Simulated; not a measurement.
# MgO: the cost of one run

Program: an electronic-structure code. Level of theory: DFT PBE, scalar-relativistic, plane waves, PAW. These are calculated values, not measurements.

28 further runs of the same task are left out: 28 set aside as unsound or not needed. Runs told in other sessions of the task aren't counted.

### 1 Starting point

It takes space group P3m1 (No. 156, trigonal). The conventional cell has a = 3.137 Å, b = 3.137 Å, c = 28.000 Å, α = 90.00°, β = 90.00°, γ = 120.00°. Around Mg (site symmetry 3m) lie 3 O at 1.82 Å. Around O (site symmetry 3m) lie 3 Mg at 1.82 Å.

As a file:

```cif
data_structure
_symmetry_space_group_name_H-M 'P 1'
_symmetry_Int_Tables_number 1
_cell_length_a 3.1370
_cell_length_b 3.1370
_cell_length_c 28.0000
_cell_angle_alpha 90.000
_cell_angle_beta 90.000
_cell_angle_gamma 120.000
_cell_volume 238.63
loop_
_atom_site_label
_atom_site_type_symbol
_atom_site_fract_x
_atom_site_fract_y
_atom_site_fract_z
_atom_site_occupancy
Mg1 Mg 0.33333 0.66667 0.50255 1
O1 O 0.66667 0.33333 0.49745 1
```

This is the geometry of the first run shown, built on a cell relaxed beforehand with the same method.

### 2 What is varied

Atoms count from 1 in the order of the input.

The lattice constant and the buckling of a sheet are varied, nothing relaxed.

First coordinate, lattice constant a of the sheet (both vectors scaled alike): 8 values from 3.137 to 3.434 Å. Second coordinate, buckling: height of Mg1 above O2: 8 values from 0.000 to 1.000 Å.

Nothing else is relaxed. Points are written as (first, second).

### 3 Point (3.137 Å, 0.143 Å)

The sheet is isolated along c: the input cuts the Coulomb interaction between periodic copies.

input.yaml

```yaml
crystal:
  lattice:
    - [3.137, 0.0, 0.0]
    - [-1.5685, 2.7167216917, 0.0]
    - [0.0, 0.0, 28.0]
  atoms:
    - { symbol: Mg, position: [0.3333333333, 0.6666666667, 0.5025535714] }
    - { symbol: O, position: [0.6666666667, 0.3333333333, 0.4974464286] }
  periodic: [true, true, false]
basis:
  ecutwfc: 420
kpoints:
  mp_grid: { grid: [9, 9, 1] }
hamiltonian:
  xc: pbe
scf:
  occupations: { method: gaussian, width: 0.02 }
output:
  forces: true
  stress: true
  eigenvalues: true
```

Started as:

```bash
$ dft run input.yaml --threads 4 --pin off --max-ram 12288MiB --backend cpu --events-out ev --progress --plain --runs-dir out
```

Q: Estimate wall time and peak memory on 4 threads of Arm Neoverse N1, shared host.

About 2.2 s, with a peak of 0.45 GiB.
